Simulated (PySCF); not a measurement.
# C₄H₁₂AlAs: NMR shifts at several levels of theory, part 2 of 2

PySCF 2.14.0. Atoms count from 0. Earlier steps stand in the parts before.

**6. Nuclear shieldings: CAM-B3LYP/pcSseg-1**

Job settings and geometry (Å):

```
{"job": {"kind": "nmr", "xc": "CAM-B3LYP", "basis": "pcSseg-1", "pop": false}, "charge": 0, "multiplicity": 1}
As     2.147387     0.386298    -1.012992
Al     1.180199    -1.256794     0.806226
C     -0.725329    -0.711486     0.833873
C     -1.040518     0.801364     0.977370
C     -1.402684     0.839924    -0.519559
C     -1.482152    -0.698793    -0.521681
H      2.107015     1.882006    -0.807124
H      3.623388     0.271474    -1.315833
H      1.656831     0.363992    -2.441496
H      1.588108    -2.599555     0.026766
H      2.149582    -0.741664     1.977877
H     -1.204535    -1.341741     1.605812
H     -0.239283     1.478223     1.321995
H     -1.921918     0.992350     1.611274
H     -2.307197     1.396558    -0.809538
H     -0.578434     1.221884    -1.146006
H     -2.522940    -1.050472    -0.430103
H     -1.034358    -1.226728    -1.381706
```

With the program's defaults for keys left out, this is: GIAO CAM-B3LYP/pcSseg-1 NMR shielding, non-relativistic, gas phase.

The log of the run:

```text
coarse grid: 64072 points
cycle   1  E = -2637.6041647197  dE = -4.110e-01  |g| = 8.001e-01  |ddm| = 3.702e+00
cycle   2  E = -2637.6201301210  dE = -1.597e-02  |g| = 6.268e-01  |ddm| = 7.933e-01
cycle   3  E = -2637.6609821988  dE = -4.085e-02  |g| = 8.839e-02  |ddm| = 4.762e-01
cycle   4  E = -2637.6623054349  dE = -1.323e-03  |g| = 2.209e-02  |ddm| = 8.080e-02
cycle   5  E = -2637.6624113468  dE = -1.059e-04  |g| = 6.462e-03  |ddm| = 2.411e-02
cycle   6  E = -2637.6624199967  dE = -8.650e-06  |g| = 8.829e-04  |ddm| = 7.495e-03
final grid: 134264 points
cycle   7  E = -2637.6623995325  dE = -2.417e-07  |g| = 5.388e-04  |ddm| = 2.516e-03
cycle   8  E = -2637.6623995622  dE = -2.969e-08  |g| = 4.991e-04  |ddm| = 1.133e-03
cycle   9  E = -2637.6623996163  dE = -5.406e-08  |g| = 6.240e-05  |ddm| = 4.895e-04
cycle  10  E = -2637.6623996172  dE = -9.759e-10  |g| = 1.042e-05  |ddm| = 7.204e-05
converged SCF energy = -2637.6623996172

GIAO shielding tensors (ppm)
atom      isotropic    diamagn.    paramagn.     s11        s22        s33       span
  0 As    1757.062    2878.948   -1121.886   1732.783   1757.281   1781.122     48.340
  1 Al     411.293     793.590    -382.298    377.261    394.018    462.598     85.336
  2 C      169.253     249.603     -80.349    147.009    176.671    184.080     37.071
  3 C      157.341     246.664     -89.323    143.727    155.024    173.272     29.545
  4 C      158.205     249.851     -91.645    145.223    157.007    172.386     27.163
  5 C      157.313     247.076     -89.763    143.453    155.079    173.406     29.952
  6 H       27.752      29.607      -1.855     20.969     22.901     39.385     18.415
  7 H       27.774      27.797      -0.023     21.239     21.436     40.647     19.408
  8 H       27.754      29.556      -1.802     20.939     22.919     39.404     18.465
  9 H       27.188      28.212      -1.024     23.734     25.591     32.238      8.504
 10 H       27.183      28.233      -1.050     23.700     25.622     32.227      8.527
 11 H       30.207      30.491      -0.284     26.615     27.685     36.321      9.707
 12 H       29.727      31.068      -1.341     25.490     28.860     34.831      9.341
 13 H       28.885      29.912      -1.027     25.815     26.276     34.565      8.750
 14 H       29.460      29.800      -0.340     25.380     26.677     36.323     10.943
 15 H       30.176      33.413      -3.238     25.702     31.191     33.633      7.931
 16 H       28.886      29.867      -0.981     25.815     26.272     34.571      8.756
 17 H       29.695      30.881      -1.185     25.536     28.661     34.889      9.353
```

Run time: 39 s. Hardware: 1 thread, shared host.

In short: δ C3 25.1, C4 24.2, C2 13.2, As0 126, H9 4.14, H6 3.57 ppm (means over like atoms).

**7. Shielding tensors: wB97X-D/pcSseg-1**

Same as in step 6 but for these lines:

```diff
@@ -1,2 +1,2 @@
-{"job": {"kind": "nmr", "xc": "CAM-B3LYP", "basis": "pcSseg-1", "pop": false}, "charge": 0, "multiplicity": 1}
+{"job": {"kind": "nmr", "xc": "wB97X-D", "basis": "pcSseg-1", "pop": false}, "charge": 0, "multiplicity": 1}
 As     2.147387     0.386298    -1.012992
```

Level: GIAO wB97X-D/pcSseg-1 NMR shielding, non-relativistic, gas phase.

The log of the run:

```text
coarse grid: 64072 points
cycle   1  E = -2637.5920912612  dE = -3.831e-01  |g| = 7.558e-01  |ddm| = 3.690e+00
cycle   2  E = -2637.6171747522  dE = -2.508e-02  |g| = 5.497e-01  |ddm| = 7.159e-01
cycle   3  E = -2637.6451443889  dE = -2.797e-02  |g| = 7.490e-02  |ddm| = 3.914e-01
cycle   4  E = -2637.6459712243  dE = -8.268e-04  |g| = 1.089e-02  |ddm| = 6.429e-02
cycle   5  E = -2637.6460074793  dE = -3.625e-05  |g| = 6.188e-03  |ddm| = 2.072e-02
cycle   6  E = -2637.6460161493  dE = -8.670e-06  |g| = 9.107e-04  |ddm| = 7.367e-03
final grid: 134264 points
cycle   7  E = -2637.6461974503  dE = -1.988e-06  |g| = 1.064e-03  |ddm| = 3.442e-03
cycle   8  E = -2637.6461975211  dE = -7.089e-08  |g| = 9.625e-04  |ddm| = 1.723e-03
cycle   9  E = -2637.6461977486  dE = -2.274e-07  |g| = 7.384e-05  |ddm| = 8.166e-04
cycle  10  E = -2637.6461977509  dE = -2.299e-09  |g| = 2.137e-05  |ddm| = 1.529e-04
cycle  11  E = -2637.6461977511  dE = -2.419e-10  |g| = 7.160e-06  |ddm| = 6.006e-05
converged SCF energy = -2637.6461977511

GIAO shielding tensors (ppm)
atom      isotropic    diamagn.    paramagn.     s11        s22        s33       span
  0 As    1771.079    2879.619   -1108.540   1744.546   1773.896   1794.793     50.247
  1 Al     421.969     793.655    -371.686    385.831    405.810    474.266     88.435
  2 C      172.814     250.509     -77.695    150.731    179.632    188.078     37.347
  3 C      159.716     247.262     -87.547    146.534    157.719    174.894     28.359
  4 C      160.426     250.641     -90.215    147.865    159.422    173.991     26.125
  5 C      159.693     247.696     -88.003    146.306    157.759    175.015     28.709
  6 H       27.797      29.663      -1.866     21.012     22.940     39.438     18.426
  7 H       27.809      27.813      -0.004     21.257     21.472     40.700     19.444
  8 H       27.799      29.612      -1.813     20.982     22.958     39.457     18.475
  9 H       27.218      28.209      -0.990     23.755     25.604     32.296      8.541
 10 H       27.213      28.232      -1.019     23.720     25.634     32.284      8.564
 11 H       30.272      30.669      -0.397     26.556     27.705     36.555      9.999
 12 H       29.802      31.117      -1.316     25.492     28.893     35.020      9.527
 13 H       28.968      30.116      -1.148     25.866     26.294     34.744      8.878
 14 H       29.528      29.987      -0.459     25.391     26.678     36.514     11.123
 15 H       30.236      33.482      -3.246     25.677     31.300     33.732      8.055
 16 H       28.970      30.076      -1.105     25.869     26.289     34.752      8.882
 17 H       29.770      30.934      -1.163     25.538     28.695     35.078      9.541
```

Run time: 39 s. Hardware: 1 thread, shared host.

Key values: δ C3 24.8, C4 24.1, C2 11.7, As0 124, H9 4.16, H6 3.58 ppm (means over like atoms).

**8. NMR shieldings: LC-wPBE/pcSseg-1**

Same as in step 7 but for these lines:

```diff
@@ -1,2 +1,2 @@
-{"job": {"kind": "nmr", "xc": "wB97X-D", "basis": "pcSseg-1", "pop": false}, "charge": 0, "multiplicity": 1}
+{"job": {"kind": "nmr", "xc": "LC-wPBE", "basis": "pcSseg-1", "pop": false}, "charge": 0, "multiplicity": 1}
 As     2.147387     0.386298    -1.012992
```

With the program's defaults for keys left out, this is: GIAO LC-wPBE/pcSseg-1 NMR shielding, non-relativistic, gas phase.

The log of the run:

```text
coarse grid: 64072 points
cycle   1  E = -2637.1019062900  dE = -2.875e-01  |g| = 8.445e-01  |ddm| = 3.688e+00
cycle   2  E = -2637.1390721857  dE = -3.717e-02  |g| = 6.035e-01  |ddm| = 7.046e-01
cycle   3  E = -2637.1635532058  dE = -2.448e-02  |g| = 7.933e-02  |ddm| = 3.668e-01
cycle   4  E = -2637.1643964545  dE = -8.432e-04  |g| = 9.312e-03  |ddm| = 7.260e-02
cycle   5  E = -2637.1644478986  dE = -5.144e-05  |g| = 2.671e-03  |ddm| = 2.733e-02
cycle   6  E = -2637.1644502902  dE = -2.392e-06  |g| = 1.050e-03  |ddm| = 5.115e-03
final grid: 134264 points
cycle   7  E = -2637.1644305331  dE = -2.813e-07  |g| = 7.065e-04  |ddm| = 2.258e-03
cycle   8  E = -2637.1644305714  dE = -3.831e-08  |g| = 5.853e-04  |ddm| = 1.012e-03
cycle   9  E = -2637.1644306481  dE = -7.672e-08  |g| = 4.049e-05  |ddm| = 4.115e-04
cycle  10  E = -2637.1644306494  dE = -1.229e-09  |g| = 2.129e-05  |ddm| = 1.393e-04
cycle  11  E = -2637.1644306495  dE = -1.501e-10  |g| = 4.012e-06  |ddm| = 4.067e-05
converged SCF energy = -2637.1644306495

GIAO shielding tensors (ppm)
atom      isotropic    diamagn.    paramagn.     s11        s22        s33       span
  0 As    1785.951    2879.192   -1093.240   1755.134   1790.556   1812.164     57.029
  1 Al     422.213     793.408    -371.195    386.962    405.806    473.870     86.908
  2 C      179.928     250.732     -70.804    157.900    187.161    194.724     36.824
  3 C      166.436     246.734     -80.298    154.222    164.470    180.618     26.396
  4 C      166.963     250.441     -83.477    154.884    166.484    179.522     24.638
  5 C      166.402     247.177     -80.774    154.008    164.467    180.732     26.724
  6 H       27.694      29.413      -1.719     20.788     22.785     39.509     18.720
  7 H       27.703      27.541       0.163     21.020     21.253     40.837     19.817
  8 H       27.698      29.365      -1.667     20.765     22.803     39.527     18.762
  9 H       27.238      28.081      -0.843     23.751     25.587     32.375      8.624
 10 H       27.235      28.104      -0.869     23.717     25.623     32.365      8.649
 11 H       30.329      30.687      -0.359     26.354     27.520     37.111     10.757
 12 H       29.840      30.937      -1.096     25.353     28.878     35.289      9.936
 13 H       29.018      30.164      -1.146     25.703     26.110     35.240      9.536
 14 H       29.582      30.061      -0.479     25.289     26.504     36.952     11.662
 15 H       30.287      33.269      -2.981     25.477     31.194     34.191      8.715
 16 H       29.019      30.127      -1.109     25.707     26.106     35.244      9.537
 17 H       29.806      30.767      -0.961     25.394     28.678     35.345      9.952
```

It took 52 s on 1 thread, shared host.

In short: δ C3 22.1, C4 21.6, C2 8.6, As0 118, H9 4.09, H6 3.63 ppm (means over like atoms).

**9. Run by run: NMR shifts**

Shifts (ppm) of some atoms, chosen among heavy atoms and hydrogens apart, means over like atoms, with basis size and wall time:

| run | C3 | C4 | C2 | H9 | H6 | As0 | Al1 | functions | time |
| --- | --- | --- | --- | --- | --- | --- | --- | --- | --- |
| WP04/pcSseg-1 | 28.4 | 27.8 | 17.2 | 3.35 | 3.25 | 116 | 61.7 | 193 | 30 s |
| B97-2/pcSseg-1 | 26.5 | 25.5 | 14.0 | 4.11 | 3.63 | 128 | 68.0 | 193 | 28 s |
| BHandHLYP/pcSseg-1 | 25.1 | 24.3 | 12.6 | 4.00 | 3.58 | 125 | 67.3 | 193 | 27 s |
| CAM-B3LYP/pcSseg-1 | 25.1 | 24.2 | 13.2 | 4.14 | 3.57 | 126 | 74.5 | 193 | 39 s |
| wB97X-D/pcSseg-1 | 24.8 | 24.1 | 11.7 | 4.16 | 3.58 | 124 | 70.3 | 193 | 39 s |
| LC-wPBE/pcSseg-1 | 22.1 | 21.6 | 8.6 | 4.09 | 3.63 | 118 | 67.3 | 193 | 52 s |

**10. Outcome**

What follows sums up all 2 parts.

```
                                                               quantity                                         value
                                   rotational constants (main isotopes)                          2.63, 1.08, 0.89 GHz
13C shifts against TMS (WP04/pcSseg-1, means over atoms taken as alike)                          28.4, 27.8, 17.2 ppm
 1H shifts against TMS (WP04/pcSseg-1, means over atoms taken as alike)  3.35, 3.25, 2.25, 1.80, 1.55, 1.11, 1.07 ppm
                               75As shifts against AsH3 (WP04/pcSseg-1)                                       116 ppm
                              27Al shifts against AlH4- (WP04/pcSseg-1)                                      61.7 ppm
                                              range of the shift of Al1                              61.7 to 74.5 ppm
```

Single values in the summary come from the first run of each kind that ended normally (WP04/pcSseg-1), which need not be the best level. Relaxing lowered the energy by 0.414 eV in 17 steps; the close pair that moved most is Al1–H9, from 1.565 to 1.605 Å. At WP04/pcSseg-1: Shielding is most anisotropic at Al1 (span 80 ppm, paramagnetic term -374 ppm). In ppm, Al1 moves most: its shift spreads over 12.9 ppm, from 61.7 (WP04/pcSseg-1) to 74.5 (CAM-B3LYP/pcSseg-1). Spin-orbit coupling is left out, which matters for shieldings and couplings at and beside the heavy atoms.
